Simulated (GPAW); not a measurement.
Runs of GPAW 26.7.0 on NiMoIrPdW. It takes space group P3m1 (No. 156, trigonal). The conventional cell has a = 2.761 Å, b = 2.761 Å, c = 11.341 Å, α = 90.00°, β = 90.00°, γ = 120.00°. Ni (site symmetry 3m) is surrounded by 3 W at 2.59 Å and 3 Pd at 2.68 Å and 6 Ni at 2.76 Å. Mo (site symmetry 3m) has 3 Ir at 2.66 Å and 1 W at 2.66 Å and 6 Mo at 2.76 Å as nearest neighbours. Around Pd (site symmetry 3m) lie 3 Ni at 2.68 Å and 6 Pd at 2.76 Å and 3 Ir at 2.84 Å. Ir (site symmetry 3m) is surrounded by 3 Mo at 2.66 Å and 6 Ir at 2.76 Å and 3 Pd at 2.84 Å. W (site symmetry 3m) is surrounded by 3 Ni at 2.59 Å and 1 Mo at 2.66 Å and 6 W at 2.76 Å. The cell was built by a generator and needn't be a form met in nature.

```csv
task,spin,cell,k mesh,band path,band points,spin axis theta (degrees),spin axis phi (degrees),soc after scf,gap on the mesh (eV),pressure (GPa),moment (μB),largest force (eV/Å)
band structure,"collinear, ferromagnetic start, SOC",as given,11 × 11 × 3,"GMKGALHA,LM,KH",60,90,0,second variation,-,-0.3,0.00,0.25
single point,"collinear, antiferromagnetic start",as given,8 × 8 × 2,-,-,-,-,-,none,(a),0.00,0.29
relaxation of cell and atoms,"collinear, ferromagnetic start",relaxed to 10 GPa,8 × 8 × 2,-,-,-,-,-,none,10.0,0.00,0.02
relaxation of cell and atoms,"collinear, ferromagnetic start",relaxed to 2 GPa,8 × 8 × 2,-,-,-,-,-,none,2.1,0.00,0.02
band structure,"collinear, ferromagnetic start",as given,11 × 11 × 3,"GMKGALHA,LM,KH",60,-,-,-,-,-0.3,0.00,0.25
```

Alike in all rows: level PBE; potentials or basis GPAW PAW data sets (gpaw-data 1.2.1), pw; cutoff (eV) 600; smearing fermi-dirac 0.05 eV.

Q: Estimate the missing entries.

A: (a) -0.1.

Caveats: the stock nickel data set gives pressures a few GPa off other programs; each step starts from the last one's moments, so a moment once lost doesn't come back (some runs); the real-space grid changes only in steps as the cell moves (some runs); spin-orbit coupling was added after a scalar SCF, so levels and gaps hold it while energy, forces, pressure and moments don't (some runs); this program's spin-orbit splittings come out too wide for heavy elements (some runs); spin-orbit coupling is left out, which moves the levels of the heavy elements (some runs).

A k mesh can miss the band edges, and rows without SOC leave out spin-orbit coupling on Ir, Mo, Pd, W.

A gap of «none» marks a metal or a gap under the smearing width.

Wall times with 5 atoms in the input: PBE single point, 25 s; PBE band structure (2 runs), 97 s to 2 min each; PBE cell relaxation (2 runs), 2.3 to 3.5 min each. They ran on 8 MPI ranks of various AMD EPYC and Intel Xeon processors. This isn't a like-for-like benchmark. The hosts were shared, so the times are rough.
